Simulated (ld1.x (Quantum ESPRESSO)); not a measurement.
**Pseudopotential generation for iron: ultrasoft, PBEsol**

Do these settings give a usable potential? It is generated, then checked for transferability, scattering, ghosts and hardness.

Program: ld1.x (Quantum ESPRESSO) 7.5. Reference atom: PBEsol, scalar-relativistic, spherical and spin-unpolarised. All values are calculated.

### Step 1. The atom and the settings

Typed settings, in words:

| Item | Value |
| --- | --- |
| element | iron (Fe, Z = 26) |
| type | ultrasoft |
| frozen core | [Ne] |
| valence charge | 16 |
| reference configuration | 3s2 3p6 3d6 4s0 4p0 (charge +2) |
| partial waves | 3s (bound): rcut 1.15, rcutus 1.55 bohr; 4s (bound, empty): rcut 1.15, rcutus 1.55 bohr; 3p (bound): rcut 1.50, rcutus 1.65 bohr; 4p (bound, empty): rcut 1.50, rcutus 1.65 bohr; 3d (bound): rcut 1.05, rcutus 1.40 bohr; 3d channel at 2.85 Ry: rcut 1.05, rcutus 1.40 bohr |
| local potential | all-electron potential smoothed inside 1.60 bohr (lloc = -1) |
| core correction | not asked for |
| augmentation charge | PSQ, inside the norm-conserving radii |

An earlier all-electron run gives the scale for the radii.

All-electron outer shells of the reference configuration (PBEsol, scalar-relativistic, ld1.x):

```tsv
shell	level (eV)	outermost node (bohr)	outermost maximum (bohr)
2p	-716.15	–	0.18
3s	-112.17	0.33	0.70
3p	-78.35	0.30	0.72
3d	-25.68	–	0.71
4s	-19.99	1.00	2.15
4p	-14.08	1.08	2.60
4f	-3.72	–	6.63
```

### Step 2. The generation run

The input, Fe.in:

```
 &input
   title='Fe', zed=26., rel=1, dft='PBESOL', iswitch=3,
   config='[Ar] 3d6 4s0 4p0',
   nld=3, rlderiv=1.80, eminld=-10.0, emaxld=5.0, deld=0.04
 /
 &inputp
   pseudotype=3, tm=.true., lloc=-1, rcloc=1.60,
   nlcc=.false.,
   which_augfun='PSQ', rmatch_augfun_nc=.true.,
   file_pseudopw='Fe.UPF', file_wfcaegen='ae.wfc', file_wfcncgen='nc.wfc', file_beta='beta', file_chi='chi', file_wfcusgen='us.wfc'
 /
6
3S  1  0   2.00   0.00  1.15  1.55  0.0
4S  2  0   0.00   0.00  1.15  1.55  0.0
3P  2  1   6.00   0.00  1.50  1.65  0.0
4P  3  1   0.00   0.00  1.50  1.65  0.0
3D  3  2   6.00   0.00  1.05  1.40  0.0
3D  3  2   0.00   2.85  1.05  1.40  0.0
 &test
   configts(1)='3s2 3p6 3d6 4s0 4p0'
 /
```

Launch:

```sh
$ ld1.x < Fe.in > Fe.out
```

Output in Fe.out (without the banner and most projector matrices):

```text
     Program LD1 v.7.5
     --------------------------- All-electron run ----------------------------

     Fe
     scalar relativistic calculation

     atomic number is 26.00
     dft =PBESOL   lsd =0 sic =0 latt =0  beta=0.20 tr2=1.0E-14
     Exchange-correlation= PBESOL
                           (   1   4  10   8   0   0   0)
     mesh =1191 r(mesh) = 101.18024 a.u. xmin = -7.00 dx = 0.01250
     1 Ry =  13.60569312 eV, c = 137.03599908

     n l     nl                  e(Ry)          e(Ha)          e(eV)
     1 0     1S 1( 2.00)      -515.2471      -257.6236     -7010.2940
     2 0     2S 1( 2.00)       -61.5152       -30.7576      -836.9567
     2 1     2P 1( 6.00)       -52.6361       -26.3181      -716.1510
     3 0     3S 1( 2.00)        -8.2445        -4.1222      -112.1715
     3 1     3P 1( 6.00)        -5.7586        -2.8793       -78.3495
     3 2     3D 1( 6.00)        -1.8878        -0.9439       -25.6843
     4 0     4S 1( 0.00)        -1.4695        -0.7347       -19.9931
     4 1     4P 1( 0.00)        -1.0347        -0.5173       -14.0773

     final scf error:  5.2E-16 reached in  22 iterations

     Etot =   -2540.699320 Ry,   -1270.349660 Ha,  -34567.975261 eV

     Ekin =    2570.857984 Ry,    1285.428992 Ha,   34978.304800 eV
     Encl =   -6046.020888 Ry,   -3023.010444 Ha,  -82260.304813 eV
     Eh   =    1042.376115 Ry,     521.188057 Ha,   14182.249538 eV
     Exc  =    -107.912531 Ry,     -53.956266 Ha,   -1468.224785 eV

     normalization and overlap integrals

     s(1S/1S) =  1.000000  <r> =   0.0585  <r2> =    0.0046  r(max) =   0.0385
     s(2S/2S) =  1.000000  <r> =   0.2671  <r2> =    0.0843  r(max) =   0.2213
     s(2P/2P) =  1.000000  <r> =   0.2356  <r2> =    0.0682  r(max) =   0.1790
     s(3S/3S) =  1.000000  <r> =   0.8121  <r2> =    0.7616  r(max) =   0.6990
     s(3P/3P) =  1.000000  <r> =   0.8586  <r2> =    0.8694  r(max) =   0.7167
     s(3D/3D) =  1.000000  <r> =   1.0790  <r2> =    1.5099  r(max) =   0.7078
     s(4S/4S) =  1.000000  <r> =   2.4998  <r2> =    7.0932  r(max) =   2.1531
     s(4P/4P) =  1.000000  <r> =   2.9972  <r2> =   10.2369  r(max) =   2.5971

     ------------------------ End of All-electron run ------------------------

     --------------------- Generating US pseudopotential ---------------------

      Generating local potential from pseudized AE potential:
      Matching radius rcloc =   1.6000

      Local pseudo, rcloc= 1.595 Estimated cut-off energy=     9.18 Ry
      Wfc-us  3S rcutus= 1.556  Estimated cut-off energy=    23.14 Ry
      Wfc-us  4S rcutus= 1.556  Estimated cut-off energy=    48.06 Ry
      Wfc-us  3P rcutus= 1.635  Estimated cut-off energy=    32.24 Ry
      Wfc-us  4P rcutus= 1.635  Estimated cut-off energy=    61.53 Ry
      Wfc-us  3D rcutus= 1.408  Estimated cut-off energy=    58.39 Ry
      Wfc-us  3D rcutus= 1.408  Estimated cut-off energy=   109.13 Ry

      Problem with multipole  2  0:  6  2 l3=  2      0.0000115

     Q pseudized with Bessel functions
     Expected ecutrho=     432.7889 due to l1=  0   l2=  2

     ------------------- End of pseudopotential generation -------------------

     [... the all-electron block is printed once more ...]


     Computing logarithmic derivative in   1.79620
     Computing logarithmic derivative in   1.79620
     Computing the partial wave expansion
     R is outside the sphere for l=    0 j= 0.00
     R is outside the sphere for l=    0 j= 0.00
     R is outside the sphere for l=    1 j= 0.00
     R is outside the sphere for l=    1 j= 0.00
     R is outside the sphere for l=    2 j= 0.00
     R is outside the sphere for l=    2 j= 0.00

     ---------------------- Testing the pseudopotential ----------------------

     Fe
     scalar relativistic calculation

     atomic number is 26.00   valence charge is 16.00
     dft =PBESOL   lsd =0 sic =0 latt =0  beta=0.20 tr2=1.0E-14
     mesh =1191 r(mesh) = 101.18024 xmin = -7.00 dx = 0.01250

     n l     nl             e AE (Ry)        e PS (Ry)    De AE-PS (Ry)
     1 0     3S   1( 2.00)       -8.24446       -8.24445       -0.00000
     2 1     3P   1( 6.00)       -5.75858       -5.75858       -0.00000
     3 2     3D   1( 6.00)       -1.88776       -1.88776        0.00000
     2 0     4S   1( 0.00)       -1.46946       -1.46946       -0.00000
     3 1     4P   1( 0.00)       -1.03466       -1.03466       -0.00000

     eps = 4.7E-15  iter =  4

     Etot =   -2540.699320 Ry,   -1270.349660 Ha,  -34567.975261 eV
     Etotps =  -251.050107 Ry,    -125.525054 Ha,   -3415.710720 eV

     Ekin =      52.477162 Ry,      26.238581 Ha,     713.988161 eV
     Encl =    -481.660536 Ry,    -240.830268 Ha,   -6553.325440 eV
     Ehrt =     196.479003 Ry,      98.239502 Ha,    2673.233024 eV
     Ecxc =     -25.113556 Ry,     -12.556778 Ha,    -341.687339 eV
     Epseu=       6.767819 Ry,       3.383910 Ha,      92.080873 eV

     ---------------------- End of pseudopotential test ----------------------
```

Run time: 1.4 s. Hardware: 1 thread of Neoverse-V2, shared host. This counts the later configuration tests of the new file too.

Partial waves on a coarse radial grid (AE all-electron, PS pseudo):

```
r (bohr)    4s AE    4s PS
   0.082  -0.0215   0.2474
   0.165  -0.2031   0.4770
   0.248  -0.1417   0.6668
   0.330   0.0244   0.8012
   0.413   0.1868   0.8752
   0.495   0.2941   0.8850
   0.578   0.3393   0.8354
   0.660   0.3294   0.7368
   0.742   0.2793   0.6020
   0.825   0.2013   0.4433
   0.908   0.1075   0.2769
   0.990   0.0081   0.1170
   1.072  -0.0918  -0.0296
   1.155  -0.1892  -0.1594
   1.238  -0.2801  -0.2691
   1.320  -0.3618  -0.3593
   1.402  -0.4346  -0.4345
   1.485  -0.4988  -0.4989
   1.568  -0.5536  -0.5536
   1.650  -0.5987  -0.5987
   1.733  -0.6358  -0.6358
   1.815  -0.6645  -0.6645
   1.898  -0.6862  -0.6862
   1.980  -0.7010  -0.7010
   2.062  -0.7099  -0.7099
   2.145  -0.7135  -0.7135
```

### Step 3. Transferability test

The input, Fe.test.in:

```
 &input
   title='Fe', zed=26., rel=1, dft='PBESOL', iswitch=2,
   config='[Ar] 3d6 4s0 4p0'
 /
 &test
   file_pseudo='Fe.UPF', nconf=8,
   configts(1)='3s2 3p6 3d6 4s0 4p0',
   configts(2)='3s2 3p6 3d6 4s2 4p0',
   configts(3)='3s2 3p6 3d6 4s1 4p0',
   configts(4)='3s2 3p6 3d5 4s0 4p0',
   configts(5)='3s2 3p6 3d6 4s1.5 4p0',
   configts(6)='3s2 3p6 3d7 4s0 4p0',
   configts(7)='3s2 3p6 3d5 4s2 4p0',
   configts(8)='3s2 3p6 3d6.5 4s1.5 4p0'
 /
```

Launch:

```sh
$ ld1.x < Fe.test.in > Fe.test.out
```

Fe.test.out, the pseudopotential blocks, each with the warnings that came before it:

```text
     ---------------------- Testing the pseudopotential ----------------------

     Fe
     scalar relativistic calculation

     atomic number is 26.00   valence charge is 16.00
     dft =PBESOL   lsd =0 sic =0 latt =0  beta=0.20 tr2=1.0E-14
     mesh =1191 r(mesh) = 101.18024 xmin = -7.00 dx = 0.01250

     n l     nl             e AE (Ry)        e PS (Ry)    De AE-PS (Ry)
     1 0     3S   1( 2.00)       -8.24446       -8.24445       -0.00000
     2 1     3P   1( 6.00)       -5.75858       -5.75858       -0.00000
     3 2     3D   1( 6.00)       -1.88776       -1.88776        0.00000
     2 0     4S   1( 0.00)       -1.46946       -1.46946       -0.00000
     3 1     4P   1( 0.00)       -1.03466       -1.03466       -0.00000

     eps = 7.5E-15  iter =  4

     Etot =   -2540.699320 Ry,   -1270.349660 Ha,  -34567.975261 eV
     Etotps =  -251.050107 Ry,    -125.525053 Ha,   -3415.710711 eV

     Ekin =      52.477163 Ry,      26.238581 Ha,     713.988171 eV
     Encl =    -481.660536 Ry,    -240.830268 Ha,   -6553.325439 eV
     Ehrt =     196.479003 Ry,      98.239502 Ha,    2673.233023 eV
     Ecxc =     -25.113556 Ry,     -12.556778 Ha,    -341.687338 eV
     Epseu=       6.767819 Ry,       3.383910 Ha,      92.080872 eV

     ---------------------- End of pseudopotential test ----------------------

     ---------------------- Testing the pseudopotential ----------------------

     Fe
     [...]
     n l     nl             e AE (Ry)        e PS (Ry)    De AE-PS (Ry)
     1 0     3S   1( 2.00)       -6.89168       -6.89434        0.00266
     2 1     3P   1( 6.00)       -4.40434       -4.41055        0.00621  !
     3 2     3D   1( 6.00)       -0.55338       -0.55424        0.00086
     2 0     4S   1( 2.00)       -0.39031       -0.39061        0.00030
     3 1     4P   1( 0.00)       -0.09549       -0.09482       -0.00067

     eps = 9.7E-15  iter = 14

     Etot =   -2542.526533 Ry,   -1271.263267 Ha,  -34592.835771 eV
     Etotps =  -252.877846 Ry,    -126.438923 Ha,   -3440.578373 eV
     dEtot_ae =      -1.827214 Ry
     dEtot_ps =      -1.827740 Ry,   Delta E=       0.000526 Ry

     [...]
     ---------------------- End of pseudopotential test ----------------------

     ---------------------- Testing the pseudopotential ----------------------

     Fe
     [...]
     n l     nl             e AE (Ry)        e PS (Ry)    De AE-PS (Ry)
     1 0     3S   1( 2.00)       -7.51873       -7.52012        0.00139
     2 1     3P   1( 6.00)       -5.03237       -5.03580        0.00343
     3 2     3D   1( 6.00)       -1.17477       -1.17519        0.00041
     2 0     4S   1( 1.00)       -0.90596       -0.90616        0.00020
     3 1     4P   1( 0.00)       -0.53612       -0.53541       -0.00070

     eps = 7.1E-15  iter = 16

     Etot =   -2541.883795 Ry,   -1270.941898 Ha,  -34584.090870 eV
     Etotps =  -252.234770 Ry,    -126.117385 Ha,   -3431.828875 eV
     dEtot_ae =      -1.184475 Ry
     dEtot_ps =      -1.184663 Ry,   Delta E=       0.000188 Ry

     [...]
     ---------------------- End of pseudopotential test ----------------------

     Warning: n=3, l=2 expected 0 nodes, found 1
     ---------------------- Testing the pseudopotential ----------------------

     Fe
     [...]
     n l     nl             e AE (Ry)        e PS (Ry)    De AE-PS (Ry)
     1 0     3S   1( 2.00)       -9.61863       -9.62191        0.00328
     2 1     3P   1( 6.00)       -7.11442       -7.12568        0.01126  !
     3 2     3D   1( 5.00)       -3.17346       -3.17315       -0.00031
     2 0     4S   1( 0.00)       -2.27969       -2.28280        0.00311
     3 1     4P   1( 0.00)       -1.75335       -1.74639       -0.00696  !

     eps = 7.1E-15  iter = 14

     Etot =   -2538.186606 Ry,   -1269.093303 Ha,  -34533.788044 eV
     Etotps =  -248.537451 Ry,    -124.268725 Ha,   -3381.524281 eV
     dEtot_ae =       2.512714 Ry
     dEtot_ps =       2.512656 Ry,   Delta E=       0.000058 Ry

     [...]
     ---------------------- End of pseudopotential test ----------------------

     ---------------------- Testing the pseudopotential ----------------------

     Fe
     [...]
     n l     nl             e AE (Ry)        e PS (Ry)    De AE-PS (Ry)
     1 0     3S   1( 2.00)       -7.19123       -7.19334        0.00211
     2 1     3P   1( 6.00)       -4.70440       -4.70937        0.00497
     3 2     3D   1( 6.00)       -0.85084       -0.85152        0.00068
     2 0     4S   1( 1.50)       -0.64014       -0.64042        0.00028
     3 1     4P   1( 0.00)       -0.30531       -0.30456       -0.00076

     eps = 6.0E-15  iter = 17

     Etot =   -2542.269730 Ry,   -1271.134865 Ha,  -34589.341787 eV
     Etotps =  -252.620868 Ry,    -126.310434 Ha,   -3437.082000 eV
     dEtot_ae =      -1.570411 Ry
     dEtot_ps =      -1.570761 Ry,   Delta E=       0.000350 Ry

     [...]
     ---------------------- End of pseudopotential test ----------------------

     Warning: n=2, l=1 expected 0 nodes, found 1
     ---------------------- Testing the pseudopotential ----------------------

     Fe
     [...]
     n l     nl             e AE (Ry)        e PS (Ry)    De AE-PS (Ry)
     1 0     3S   1( 2.00)       -7.12003       -7.11850       -0.00153
     2 1     3P   1( 6.00)       -4.64562       -4.64210       -0.00352
     3 2     3D   1( 7.00)       -0.84291       -0.84245       -0.00046
     2 0     4S   1( 0.00)       -0.78389       -0.78441        0.00052
     3 1     4P   1( 0.00)       -0.44991       -0.44992        0.00001

     eps = 5.0E-15  iter = 14

     Etot =   -2542.041982 Ry,   -1271.020991 Ha,  -34586.243109 eV
     Etotps =  -252.392621 Ry,    -126.196310 Ha,   -3433.976546 eV
     dEtot_ae =      -1.342662 Ry
     dEtot_ps =      -1.342514 Ry,   Delta E=      -0.000148 Ry

     [...]
     ---------------------- End of pseudopotential test ----------------------

     ---------------------- Testing the pseudopotential ----------------------

     Fe
     [...]
     n l     nl             e AE (Ry)        e PS (Ry)    De AE-PS (Ry)
     1 0     3S   1( 2.00)       -7.99928       -7.99931        0.00003
     2 1     3P   1( 6.00)       -5.49753       -5.50698        0.00945  !
     3 2     3D   1( 5.00)       -1.58458       -1.58079       -0.00379
     2 0     4S   1( 2.00)       -1.03486       -1.03437       -0.00048
     3 1     4P   1( 0.00)       -0.62423       -0.61958       -0.00466

     eps = 4.2E-15  iter = 17

     Etot =   -2541.480352 Ry,   -1270.740176 Ha,  -34578.601748 eV
     Etotps =  -251.832189 Ry,    -125.916095 Ha,   -3426.351483 eV
     dEtot_ae =      -0.781032 Ry
     dEtot_ps =      -0.782082 Ry,   Delta E=       0.001050 Ry

     [...]
     ---------------------- End of pseudopotential test ----------------------

     ---------------------- Testing the pseudopotential ----------------------

     Fe
     [...]
     n l     nl             e AE (Ry)        e PS (Ry)    De AE-PS (Ry)
     1 0     3S   1( 2.00)       -6.71045       -6.71173        0.00128
     2 1     3P   1( 6.00)       -4.22872       -4.23162        0.00289
     3 2     3D   1( 6.50)       -0.40466       -0.40511        0.00045
     2 0     4S   1( 1.50)       -0.34942       -0.34983        0.00041
     3 1     4P   1( 0.00)       -0.07665       -0.07625       -0.00041

     eps = 6.8E-15  iter = 15

     Etot =   -2542.580272 Ry,   -1271.290136 Ha,  -34593.566918 eV
     Etotps =  -252.931720 Ry,    -126.465860 Ha,   -3441.311363 eV
     dEtot_ae =      -1.880952 Ry
     dEtot_ps =      -1.881613 Ry,   Delta E=       0.000661 Ry

     [...]
     ---------------------- End of pseudopotential test ----------------------
```

Energies count from the reference configuration 3s2 3p6 3d6 4s0 4p0; the error is all-electron less pseudo. A star marks tests that logged a warning.

```csv
valence configuration,charge,ΔE all-electron (eV),error AE − PS (meV)
3s2 3p6 3d6 4s2 4p0,0,-24.861,+7.2
3s2 3p6 3d6 4s1 4p0,+1,-16.116,+2.6
3s2 3p6 3d5 4s0 4p0 *,+3,34.187,+0.8
3s2 3p6 3d6 4s1.5 4p0,+0.5,-21.367,+4.8
3s2 3p6 3d7 4s0 4p0 *,+1,-18.268,-2.0
3s2 3p6 3d5 4s2 4p0,+1,-10.626,+14
3s2 3p6 3d6.5 4s1.5 4p0,0,-25.592,+9.0
```

### Step 4. Scattering by logarithmic derivatives

Taken from the files of the generation run. The phase is arctan(r·u′/u) with u = r·R, unwrapped, with energies in Ry. A pole is an energy at which the radial function vanishes at the test radius. The pseudo phase is shifted by a multiple of π to meet the all-electron one at the reference energy. Levels narrower than the energy grid can be missing from the poles. Left out: s, where the overlap operator is not positive , so their phases aren't trusted. The last column is the largest difference on the grid between −1 and +1 Ry.

| channel | radius (bohr) | reference (Ry) | poles AE | poles PS | window around the reference with phases within 0.05 rad (Ry) | largest difference near zero (rad) |
| --- | --- | --- | --- | --- | --- | --- |
| p | 1.80 | -1.03 | -5.48 | -5.48 | the whole range | 0.025 |
| d | 1.80 | -1.89 | -1.25 | -1.25 | the whole range | 0.000 |

Phases (rad) along the scan:

```
E (Ry)    p AE    p PS    d AE    d PS
-10.00   1.359   1.357   1.383   1.383
 -9.52   1.349   1.348   1.377   1.377
 -9.04   1.339   1.337   1.371   1.371
 -8.56   1.325   1.324   1.365   1.365
 -8.08   1.307   1.306   1.357   1.357
 -7.60   1.282   1.281   1.349   1.349
 -7.12   1.242   1.240   1.339   1.339
 -6.64   1.155   1.152   1.329   1.329
 -6.16   0.727   0.723   1.316   1.316
 -5.68  -1.410  -1.410   1.301   1.301
 -5.20  -1.667  -1.667   1.282   1.282
 -4.72  -1.743  -1.744   1.258   1.258
 -4.24  -1.787  -1.788   1.227   1.227
 -3.76  -1.823  -1.824   1.180   1.180
 -3.28  -1.857  -1.858   1.102   1.102
 -2.80  -1.894  -1.894   0.935   0.935
 -2.32  -1.936  -1.936   0.337   0.337
 -1.84  -1.988  -1.988  -1.099  -1.099
 -1.36  -2.056  -2.057  -1.528  -1.528
 -0.88  -2.151  -2.151  -1.677  -1.676
 -0.40  -2.292  -2.292  -1.764  -1.764
  0.08  -2.513  -2.517  -1.836  -1.836
  0.56  -2.864  -2.880  -1.908  -1.908
  1.04  -3.337  -3.371  -1.994  -1.994
  1.52  -3.776  -3.817  -2.111  -2.111
  2.00  -4.072  -4.112  -2.288  -2.288
  2.48  -4.256  -4.293  -2.583  -2.583
  2.96  -4.375  -4.410  -3.060  -3.060
  3.44  -4.457  -4.491  -3.608  -3.608
  3.92  -4.517  -4.551  -3.997  -3.997
  4.40  -4.563  -4.598  -4.225  -4.224
  4.88  -4.599  -4.636  -4.363  -4.363
```

### Step 5. Cutoff and ghost test in a Bessel basis

A separate test, outside the generator: the pseudo-atom's Hamiltonian at the reference potential is diagonalised in spherical Bessel functions j_l(qr) that vanish at 20 bohr, with q² up to the cutoff.

No cutoffs are read. The overlap operator is not positive in s (lowest eigenvalue -0.058), so the test is not defined there. The ghost test is not conclusive.

### Step 6. Summary of results

| quantity | value |
| --- | --- |
| cutoffs | not determined |
| bound ghosts | not determined |
| largest test error (AE − PS) | +14 meV, for 3s2 3p6 3d5 4s2 4p0 |
| largest phase difference near zero energy, channels read | 0.025 rad |
| lowest eigenvalue of the overlap (Bessel basis) | -0.058 (s) |
| density cutoff estimated by the generator | 433 Ry |

**Reading.** The overlap operator is not positive definite in s, so a plane-wave run would break down once the basis is large enough. By total energies transferability is good: the largest error is 14 meV on 10.6 eV, for 3s2 3p6 3d5 4s2 4p0. No cutoffs are read. Ghosts could not be judged. Near zero energy the phases of the channels with partial waves that could be evaluated agree within 0.025 rad.
